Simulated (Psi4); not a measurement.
**C2H3In (SMILES C#[C][InH2]) at HF/3-21G**

What is the vertical singlet–triplet gap of C2H3In at HF/3-21G? 

The calculation is run with Psi4 1.11.

### 1 The structure to begin with

The species is C2H3In (6 atoms), meant as a singlet with charge 0. As SMILES, `C#[C][InH2]`. Geometry: relaxed at PBE0-D4/def2-TZVP.

Bond lengths: C1–C2 1.210 Å, C2–In3 2.097 Å, C1–H4 1.067 Å, In3–H5 1.713 Å, In3–H6 1.713 Å. Angles: C1–C2–In3 180.0°, C2–C1–H4 180.0°, C2–In3–H5 117.0°, C2–In3–H6 117.0°, H5–In3–H6 126.0°.

### 2 Energy and gradient at HF/3-21G

input.inp reads:

```
memory 2200 mb

molecule {
  0 1
  C     -0.186600    -1.928000     0.015100
  C     -0.070400    -0.723400     0.005900
  In     0.131900     1.363900    -0.010600
  H     -0.289000    -2.989600     0.023300
  H      0.673500     2.081500    -1.468800
  H     -0.259400     2.195500     1.435000
  units angstrom
  symmetry c1
  no_reorient
  no_com
}

set {
  basis         3-21G
  puream        true
  e_convergence 1e-09
  d_convergence 1e-08
  scf_type      pk
}

result, w = gradient("hf", return_wfn=True)
```

Command:

```sh
$ psi4 input.inp input.out -n 1
```

input.out:

```text
[...]
  Running in c1 symmetry.
[...]
  Nuclear repulsion =  181.316548075017295
[...]
  Multiplicity = 1
[...]
  Nalpha       = 32
  Nbeta        = 32
[...]
    Number of basis functions: 55
[...]
   @RHF iter   1: -5791.39547282885815   -3.87943e+00   1.12439e-02 DIIS/ADIIS
[...]
   @RHF iter  12: -5791.70501437233816    1.81899e-12   1.18629e-09 DIIS
[...]
    Orbital Energies [Eh]
    ---------------------
    Doubly Occupied:
       1A   -991.715344     2A   -148.685023     3A   -138.116885
       4A   -138.115784     5A   -138.115563     6A    -29.565036
       7A    -25.107745     8A    -25.103121     9A    -25.102636
      10A    -17.509022    11A    -17.507366    12A    -17.506737
      13A    -17.504017    14A    -17.503125    15A    -11.167400
      16A    -11.151294    17A     -5.007587    18A     -3.480776
      19A     -3.473436    20A     -3.473043    21A     -1.112228
      22A     -1.104828    23A     -1.104551    24A     -1.104378
      25A     -1.100855    26A     -1.004230    27A     -0.714426
      28A     -0.579318    29A     -0.454250    30A     -0.424147
      31A     -0.389154    32A     -0.377827
[...]
  @RHF Final Energy: -5791.70501437233816
   => Energetics <=
    Nuclear Repulsion Energy =            181.3165480750172947
    One-Electron Energy =               -8357.2808623060427635
    Two-Electron Energy =                2384.2592998586865178
    Total Energy =                      -5791.7050143723390647
[...]
 Multipole Moments:
 ------------------------------------------------------------------------------------
     Multipole            Electronic (a.u.)      Nuclear  (a.u.)        Total (a.u.)
 ------------------------------------------------------------------------------------
 L = 1.  Multiply by 2.5417464519 to convert [e a0] to [Debye]
 Dipole X            :         -9.5307805            9.5359360            0.0051554
 Dipole Y            :        -98.6114799           98.6627900            0.0513101
 Dipole Z            :          0.7630222           -0.7632604           -0.0002381
 Magnitude           :                                                    0.0515690
[...]
  -Total Gradient:
     Atom            X                  Y                   Z
    ------   -----------------  -----------------  -----------------
       1       -0.000933494908    -0.009813665965     0.000056951557
       2        0.003065086739     0.031937352657    -0.000235311194
       3        0.000483124556     0.004942912645    -0.000027094066
       4       -0.001129887594    -0.011720117832     0.000095058156
       5       -0.004420140190    -0.007224255306     0.011502581284
       6        0.002935311543    -0.008122226700    -0.011392185736
[...]
```

It took 1.9 s on 1 thread of Intel Xeon 6975P-C (Granite Rapids), shared host; peak memory 0.2 GiB.

### 3 The triplet at the same level

input.json reads:

```json
{
 "schema_name": "qcschema_input",
 "schema_version": 1,
 "molecule": {
  "schema_name": "qcschema_molecule",
  "schema_version": 2,
  "symbols": ["C", "C", "In", "H", "H", "H"],
  "geometry": [-0.35262289, -3.64339197, 0.02853486, -0.13303672, -1.36702788, 0.01114938, 0.24925488, 2.57739746, -0.0200311, -0.54613085, -5.64952522, 0.04403062, 1.27273054, 3.93346493, -2.77562973, -0.49019496, 4.14889371, 2.71175699],
  "molecular_charge": 0,
  "molecular_multiplicity": 3,
  "fix_symmetry": "c1",
  "fix_com": true,
  "fix_orientation": true
 },
 "driver": "gradient",
 "model": {
  "method": "hf",
  "basis": "3-21G"
 },
 "keywords": {
  "reference": "uhf",
  "puream": true,
  "e_convergence": 1e-09,
  "d_convergence": 1e-08,
  "scf_type": "pk",
  "maxiter": 100,
  "scf_properties": ["DIPOLE", "MULLIKEN_CHARGES", "QUADRUPOLE"]
 }
}
```

Command:

```sh
$ psi4 --qcschema input.json -n 1 --memory 2200MB
```

stdout, shortened:

```text
[...]
  Running in c1 symmetry.
[...]
  Nuclear repulsion =  181.316548143392168
[...]
  Multiplicity = 3
[...]
  Nalpha       = 33
  Nbeta        = 31
[...]
    Number of basis functions: 55
[...]
   @UHF iter   1: -5791.06313933409729   -3.54709e+00   1.30698e-02 ADIIS/DIIS
[...]
   @UHF iter  20: -5791.54048374439299    5.45697e-12   4.14287e-09 DIIS
[...]
   @S^2 Observed:                2.045254559E+00
[...]
  @UHF Final Energy: -5791.54048374439299
   => Energetics <=
    Nuclear Repulsion Energy =            181.3165481433921684
    One-Electron Energy =               -8357.7722447471805935
    Two-Electron Energy =                2384.9152128593950692
    Total Energy =                      -5791.5404837443929864
  UHF NO Occupations:
  HONO-2 :   31  A 1.9842501
  HONO-1 :   32  A 1.0000000
  HONO-0 :   33  A 1.0000000
  LUNO+0 :   34  A 0.0157499
  LUNO+1 :   35  A 0.0031123
[...]
 Multipole Moments:
[...]
  Mulliken Charges: (a.u.)
   Center  Symbol    Alpha    Beta     Spin     Total
       1     C     3.72779  2.58958  1.13822 -0.31737
       2     C     3.17728  2.96616  0.21112 -0.14344
       3    IN    24.71642 23.83698  0.87944  0.44659
       4     H     0.26197  0.35079 -0.08882  0.38723
       5     H     0.55827  0.62824 -0.06997 -0.18652
       6     H     0.55826  0.62825 -0.06999 -0.18650
   Total alpha = 33.00000, Total beta = 31.00000, Total charge =  0.00000
[...]
  -Total Gradient:
     Atom            X                  Y                   Z
    ------   -----------------  -----------------  -----------------
       1        0.013943282878     0.144305444728    -0.001120253633
       2       -0.010767344352    -0.111425281669     0.000862366344
       3       -0.001874518080    -0.019323596738     0.000155989751
       4       -0.001004741020    -0.010394249184     0.000084719069
       5       -0.004239385604    -0.001079332045     0.012743172947
       6        0.003942706205    -0.002082985679    -0.012725994503
[...]
```

The result, in JSON:

```text
{
 "driver": "gradient",
 "model": {
  "method": "hf",
  "basis": "3-21G"
 },
 "success": true,
 "return_result": [0.013943282877977158, 0.14430544472756368, -0.0011202536332257304, -0.010767344351957114, -0.11142528166941013, 0.0008623663441619696, -0.0018745180804144931, -0.01932359673821501, 0.00015598975145769537, -0.0010047410197014522, -0.010394249184351112, 8.471906896452032e-05, -0.004239385604098457, -0.0010793320448428262, 0.012743172947175724, 0.003942706205139285, -0.002082985679109195, -0.012725994502525428],
 "properties": {
  "calcinfo_nbasis": 55,
  "calcinfo_nmo": 55,
  "calcinfo_nalpha": 33,
  "calcinfo_nbeta": 31,
  "calcinfo_natom": 6,
  "nuclear_repulsion_energy": 181.31654814339217,
  "return_energy": -5791.540483744393,
  "return_gradient": [0.013943282877977158, 0.14430544472756368, -0.0011202536332257304, -0.010767344351957114, -0.11142528166941013, 0.0008623663441619696, -0.0018745180804144931, -0.01932359673821501, 0.00015598975145769537, -0.0010047410197014522, -0.010394249184351112, 8.471906896452032e-05, -0.004239385604098457, -0.0010793320448428262, 0.012743172947175724, 0.003942706205139285, -0.002082985679109195, -0.012725994502525428],
  "scf_one_electron_energy": -8357.77224474718,
  "scf_two_electron_energy": 2384.915212859395,
  "scf_dipole_moment": [-0.23334335795912686, -2.4109893773367617, 0.019094324993492506],
  "scf_total_energy": -5791.540483744393,
  "scf_total_gradient": [0.013943282877977158, 0.14430544472756368, -0.0011202536332257304, -0.010767344351957114, -0.11142528166941013, 0.0008623663441619696, -0.0018745180804144931, -0.01932359673821501, 0.00015598975145769537, -0.0010047410197014522, -0.010394249184351112, 8.471906896452032e-05, -0.004239385604098457, -0.0010793320448428262, 0.012743172947175724, 0.003942706205139285, -0.002082985679109195, -0.012725994502525428],
  "scf_iterations": 20
 }
}
```

Run time: 2 s. Hardware: 1 thread of Intel Xeon 6975P-C (Granite Rapids), shared host; peak memory 0.2 GiB.

### 4 Results

At HF/3-21G:

| quantity | value |
| --- | --- |
| singlet: total energy | -5791.70501 Eh |
| singlet: dipole moment | 0.13 D |
| singlet: HOMO energy | -10.28 eV |
| singlet: LUMO energy | 0.74 eV |
| singlet: HOMO–LUMO gap | 11.02 eV |
| singlet: largest force on an atom | 1.650 eV/Å |
| triplet: total energy | -5791.54048 Eh |
| triplet: dipole moment | 6.16 D |
| triplet: HOMO energy (highest over α and β) | -4.96 eV |
| triplet: LUMO energy (lowest over α and β) | -2.14 eV |
| triplet: ⟨S²⟩ | 2.045 |
| triplet: largest force on an atom | 7.455 eV/Å |
| vertical energy of the triplet above the singlet | 4.477 eV |

At this shape the triplet lies 4.48 eV (103 kcal/mol) above the singlet. The largest force (singlet) is 1.65 eV/Å: the shape isn't a stationary point for this species at this level. Relativity is left out (singlet) although the molecule holds a heavy atom. Mulliken charges (triplet) run from -0.32 on C1 to +0.45 on In3; they depend strongly on the basis. Relativity is left out (triplet) although the molecule holds a heavy atom.
